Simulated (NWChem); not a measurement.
# A workflow on the pair LiBr···CCl2

Aim: a single-point energy (singlet LiCBrCl2, revPBE-D3(0)/def2-SVP), then a single-point energy (singlet LiBr, revPBE-D3(0)/def2-SVP), then a single-point energy (singlet CCl2, revPBE-D3(0)/def2-SVP), then a single-point energy (singlet LiBr, revPBE-D3(0)/def2-SVP), then the energy (singlet CCl2, revPBE-D3(0)/def2-SVP) of CBrCl2Li and its partners. 

The calculation is run with NWChem 7.3.0.

### 1 The system as given

The species is LiCBrCl2 (5 atoms), meant as a singlet with charge 0. The two molecules were placed rigidly side by side, at 1.3 times their contact distance; the pair isn't optimised.

Bond lengths: Li1–Br2 2.172 Å, Cl3–C4 1.708 Å, C4–Cl5 1.708 Å. Angles: Cl3–C4–Cl5 109.5°.

### 2 A single-point energy at revPBE-D3(0)/def2-SVP (run 1)

Input file cbrcl2li.nw:

```
start cbrcl2li
title "CBrCl2Li"
memory 2200 mb
charge 0

geometry noautosym nocenter noautoz
Li   -0.925000    0.307800   -0.478100
Br    0.925000   -0.307800    0.478100
Cl   -1.872710   -0.259450    4.246870
C    -1.100110    0.234600    5.687730
Cl   -2.188580    0.090500    6.996020
end

basis spherical bse
* library def2-SVP
end

dft
xc revpbe cpbe96
disp vdw 3
grid fine
convergence energy 1e-08
iterations 100
mulliken
noprint "final vectors analysis"
end

task dft energy
```

Started as:

```bash
$ nwchem cbrcl2li.nw > cbrcl2li.out
```

Standard output:

```text
[...]
          Wavefunction type:  closed shell.
          No. of atoms     :     5
          No. of electrons :    78
[...]
          Charge           :     0
          Spin multiplicity:     1
[...]
          AO basis - number of functions:    91
[...]
              XC Information
              --------------
                        RevPBE Exchange Functional  1.000
            Perdew 1991 LDA Correlation Functional  1.000 local
           PerdewBurkeErnz. Correlation Functional  1.000 non-local
[...]
 d= 0,ls=0.0,diis     1  -3538.9875118320 -3.82D+03  3.23D-02  1.01D+00     1.2
[...]
 d= 0,ls=0.5,diis    27  -3539.1075627187 -7.76D-09  1.31D-06  8.61D-09    21.4
         Total DFT energy =    -3539.107562724164
      One electron energy =    -5483.416513229760
           Coulomb energy =     1814.316250169643
    Exchange-Corr. energy =     -154.680926823006
 Nuclear repulsion energy =      284.675184044983
    Dispersion correction =       -0.001556886024
[...]
      Total Density - Mulliken Population Analysis
     ---------------------------------------------
    Atom       Charge   Shell Charges
 -----------   ------   -------------------------------------------------------
    1 Li   3     2.44   1.99  0.16 -0.02  0.11  0.21
    2 Br  35    35.56   2.00  2.00  1.99  1.42  0.57  6.00  5.97  2.34  3.27  8.19  1.74  0.07
    3 Cl  17    16.98   2.00  1.98  1.29  0.67  5.93  2.16  2.91  0.04
    4 C    6     6.02   1.99  1.19  0.60  1.56  0.63  0.05
    5 Cl  17    16.99   2.00  1.98  1.29  0.67  5.93  2.16  2.91  0.04
[...]
```

Run time: 23 s. Hardware: 1 thread of AMD EPYC 9R14 (Zen 4), shared host; peak memory 0.12 GiB.

### 3 LiBr: the energy at revPBE-D3(0)/def2-SVP (run 2)

Input file brli.nw:

```
start brli
memory 2200 mb
geometry noautosym nocenter noautoz
  Li    -0.925000     0.307800    -0.478100
  Br     0.925000    -0.307800     0.478100
end
basis spherical bse
  * library def2-SVP
end
dft
  xc revpbe cpbe96
  disp vdw 3
  grid fine
  convergence energy 1e-08
  iterations 100
  mulliken
  print low
end
task dft
```

Started as:

```bash
$ nwchem brli.nw > brli.out
```

Standard output:

```text
[...]
 d= 0,ls=0.0,diis     1  -2581.1793383630 -2.61D+03  2.60D-02  2.84D-01     0.5
[...]
 d= 0,ls=0.0,diis     8  -2581.2080452177  3.96D-10  2.09D-06  5.92D-09     2.4
         Total DFT energy =    -2581.208045217726
      One electron energy =    -3645.778410773641
           Coulomb energy =     1132.031756557193
    Exchange-Corr. energy =      -93.047923976206
 Nuclear repulsion energy =       25.586660830910
    Dispersion correction =       -0.000127855983
[...]
      Total Density - Mulliken Population Analysis
     ---------------------------------------------
    Atom       Charge   Shell Charges
 -----------   ------   -------------------------------------------------------
    1 Li   3     2.43   1.99  0.16 -0.02  0.10  0.21
    2 Br  35    35.57   2.00  2.00  1.99  1.42  0.57  6.00  5.97  2.34  3.27  8.19  1.74  0.07
[...]
```

Wall time 3 s (1 thread of AMD EPYC 9R14 (Zen 4), shared host); peak memory 0.12 GiB.

### 4 CCl2: a single-point energy at revPBE-D3(0)/def2-SVP (run 3)

Input file ccl2.nw:

```
start ccl2
title "CCl2 revPBE"
memory 2200 mb
geometry units angstroms noautosym nocenter noautoz
Cl    -1.872710    -0.259450     4.246870
C     -1.100110     0.234600     5.687730
Cl    -2.188580     0.090500     6.996020
end
basis spherical bse
* library def2-SVP
end
dft
xc revpbe cpbe96
disp vdw 3
grid fine
convergence energy 1e-08
maxiter 100
mulliken
noprint "final vectors analysis"
end
task dft energy
```

Started as:

```bash
$ nwchem ccl2.nw > ccl2.out
```

Standard output:

```text
[...]
          Wavefunction type:  closed shell.
          No. of atoms     :     3
          No. of electrons :    40
[...]
          Charge           :     0
          Spin multiplicity:     1
[...]
          AO basis - number of functions:    50
[...]
              XC Information
              --------------
                        RevPBE Exchange Functional  1.000
            Perdew 1991 LDA Correlation Functional  1.000 local
           PerdewBurkeErnz. Correlation Functional  1.000 non-local
[...]
 d= 0,ls=0.0,diis     1   -957.8070819708 -1.08D+03  3.42D-02  7.29D-01     0.4
[...]
 d= 0,ls=0.0,diis     8   -957.8992658014  5.60D-09  7.92D-06  9.20D-08     1.8
         Total DFT energy =     -957.899265801442
      One electron energy =    -1555.364507317578
           Coulomb energy =      541.066206387233
    Exchange-Corr. energy =      -61.634399725999
 Nuclear repulsion energy =      118.034095528975
    Dispersion correction =       -0.000660674074
[...]
      Total Density - Mulliken Population Analysis
     ---------------------------------------------
    Atom       Charge   Shell Charges
 -----------   ------   -------------------------------------------------------
    1 Cl  17    16.98   2.00  1.98  1.29  0.67  5.93  2.16  2.91  0.04
    2 C    6     6.03   1.99  1.19  0.60  1.56  0.64  0.05
    3 Cl  17    16.98   2.00  1.98  1.29  0.67  5.93  2.16  2.91  0.04
[...]
```

Wall time 2.4 s (1 thread of AMD EPYC 9R14 (Zen 4), shared host); peak memory 0.12 GiB.

### 5 LiBr among ghost functions: the energy at revPBE-D3(0)/def2-SVP (with ghost functions) (run 4)

Input file brli.nw:

```
start brli
memory stack 880 mb heap 220 mb global 1100 mb
charge 0

geometry units bohr noautosym nocenter noautoz
  Li -1.74799667  0.58165770 -0.90347806
  Br  1.74799667 -0.58165770  0.90347806
  bqCl    -3.538909    -0.490289     8.025421
  bqC     -2.078907     0.443330    10.748252
  bqCl    -4.135817     0.171020    13.220562
end

basis spherical bse
  Li library def2-SVP
  Br library def2-SVP
  bqCl library Cl def2-SVP
  bqC library C def2-SVP
end

dft
  xc revpbe cpbe96
  disp vdw 3
  grid fine
  convergence energy 1e-08
  maxiter 100
  mulliken
  print low
end

task dft energy
```

Started as:

```bash
$ nwchem brli.nw > brli.out
```

Standard output:

```text
[...]
 d= 0,ls=0.0,diis     1  -2581.1794254687 -2.61D+03  1.18D-02  2.84D-01     1.1
[...]
 d= 0,ls=0.0,diis     8  -2581.2081550063  3.97D-10  9.47D-07  5.96D-09     6.0
         Total DFT energy =    -2581.208155006345
      One electron energy =    -3645.772272361305
           Coulomb energy =     1132.025256228340
    Exchange-Corr. energy =      -93.047669961144
 Nuclear repulsion energy =       25.586658943820
    Dispersion correction =       -0.000127856058
[...]
      Total Density - Mulliken Population Analysis
     ---------------------------------------------
    Atom       Charge   Shell Charges
 -----------   ------   -------------------------------------------------------
    1 Li   3     2.43   1.99  0.16 -0.02  0.10  0.21
    2 Br  35    35.57   2.00  2.00  1.99  1.42  0.57  6.00  5.97  2.34  3.27  8.19  1.74  0.07
    3 X    0     0.00   0.00  0.00 -0.00  0.00  0.00 -0.00  0.00  0.00
    4 X    0     0.00   0.00 -0.00 -0.00 -0.00  0.00 -0.00
    5 X    0     0.00   0.00  0.00 -0.00  0.00 -0.00 -0.00  0.00 -0.00
[...]
```

It took 6.6 s on 1 thread of AMD EPYC 9R14 (Zen 4), shared host; peak memory 0.12 GiB.

### 6 CCl2 among ghost functions: a single-point energy at revPBE-D3(0)/def2-SVP (with ghost functions) (run 5)

Input file nw.nw:

```
start nw
memory 2200 mb

geometry units angstroms noautosym nocenter noautoz
 Cl      -1.872710      -0.259450       4.246870
 C       -1.100110       0.234600       5.687730
 Cl      -2.188580       0.090500       6.996020
 bqLi    -0.925000     0.307800    -0.478100
 bqBr     0.925000    -0.307800     0.478100
end

basis "ao basis" spherical bse
 Cl library def2-SVP
 C library def2-SVP
 bqLi library Li def2-SVP
 bqBr library Br def2-SVP
end

dft
 xc revpbe cpbe96
 disp vdw 3
 grid fine
 convergence energy 1e-08
 maxiter 100
 mulliken
 print low
end

task dft energy
```

Started as:

```bash
$ nwchem nw.nw > nw.out
```

Standard output:

```text
[...]
 d= 0,ls=0.0,diis     1   -957.8073870534 -1.08D+03  1.88D-02  7.30D-01     1.0
[...]
 d= 0,ls=0.0,diis    10   -957.8997076384 -7.18D-10  4.71D-07  2.64D-09     7.6
         Total DFT energy =     -957.899707638376
      One electron energy =    -1555.338855189982
           Coulomb energy =      541.038541834494
    Exchange-Corr. energy =      -61.632829137790
 Nuclear repulsion energy =      118.034095528975
    Dispersion correction =       -0.000660674074
[...]
      Total Density - Mulliken Population Analysis
     ---------------------------------------------
    Atom       Charge   Shell Charges
 -----------   ------   -------------------------------------------------------
    1 Cl  17    16.98   2.00  1.98  1.29  0.67  5.93  2.16  2.90  0.04
    2 C    6     6.03   1.99  1.19  0.60  1.56  0.64  0.05
    3 Cl  17    16.98   2.00  1.98  1.29  0.67  5.93  2.16  2.91  0.04
    4 X    0     0.01  -0.00 -0.00  0.00 -0.00  0.00
    5 X    0    -0.00  -0.00 -0.00 -0.00  0.00 -0.00 -0.00  0.00 -0.00  0.00 -0.00 -0.00 -0.00
[...]
```

It took 8.4 s on 1 thread of AMD EPYC 9R14 (Zen 4), shared host; peak memory 0.12 GiB.

### 7 What came out

```
                                                                                                                quantity           value
                                                                              run 1, revPBE-D3(0)/def2-SVP: total energy  -3539.10756 Eh
                                                                             run 1, revPBE-D3(0)/def2-SVP: dipole moment          7.74 D
                                                                         run 1, revPBE-D3(0)/def2-SVP: dispersion energy    -4.09 kJ/mol
                                                                                                      LiBr: total energy  -2581.20805 Eh
                                                                                                 LiBr: dispersion energy    -0.34 kJ/mol
                                                                                                      CCl2: total energy   -957.89927 Eh
                                                                                                     CCl2: dipole moment          1.52 D
                                                                                                 CCl2: dispersion energy    -1.73 kJ/mol
                                                                                LiBr among ghost functions: total energy  -2581.20816 Eh
                                                                           LiBr among ghost functions: dispersion energy    -0.34 kJ/mol
                                                                                CCl2 among ghost functions: total energy   -957.89971 Eh
                                                                           CCl2 among ghost functions: dispersion energy    -1.73 kJ/mol
              interaction energy of the rigid parts LiBr and CCl2 (parts in their own basis; closest atoms 4.69 Å apart)       -0.007 eV
interaction energy of the rigid parts LiBr and CCl2 (parts in the whole basis, counterpoise; closest atoms 4.69 Å apart)        0.008 eV
```

What this shows: The interaction energy of the rigid parts LiBr and CCl2 (parts in their own basis; closest atoms 4.69 Å apart) is −0.01 eV (−0.2 kcal/mol). Without counterpoise this holds the superposition error of the basis. The interaction energy of the rigid parts LiBr and CCl2 (parts in the whole basis, counterpoise; closest atoms 4.69 Å apart) is 0.01 eV (0.8 kJ/mol). The basis-set superposition error is 1.4 kJ/mol. It is larger than the uncorrected attraction, which is thus an artefact of the basis.
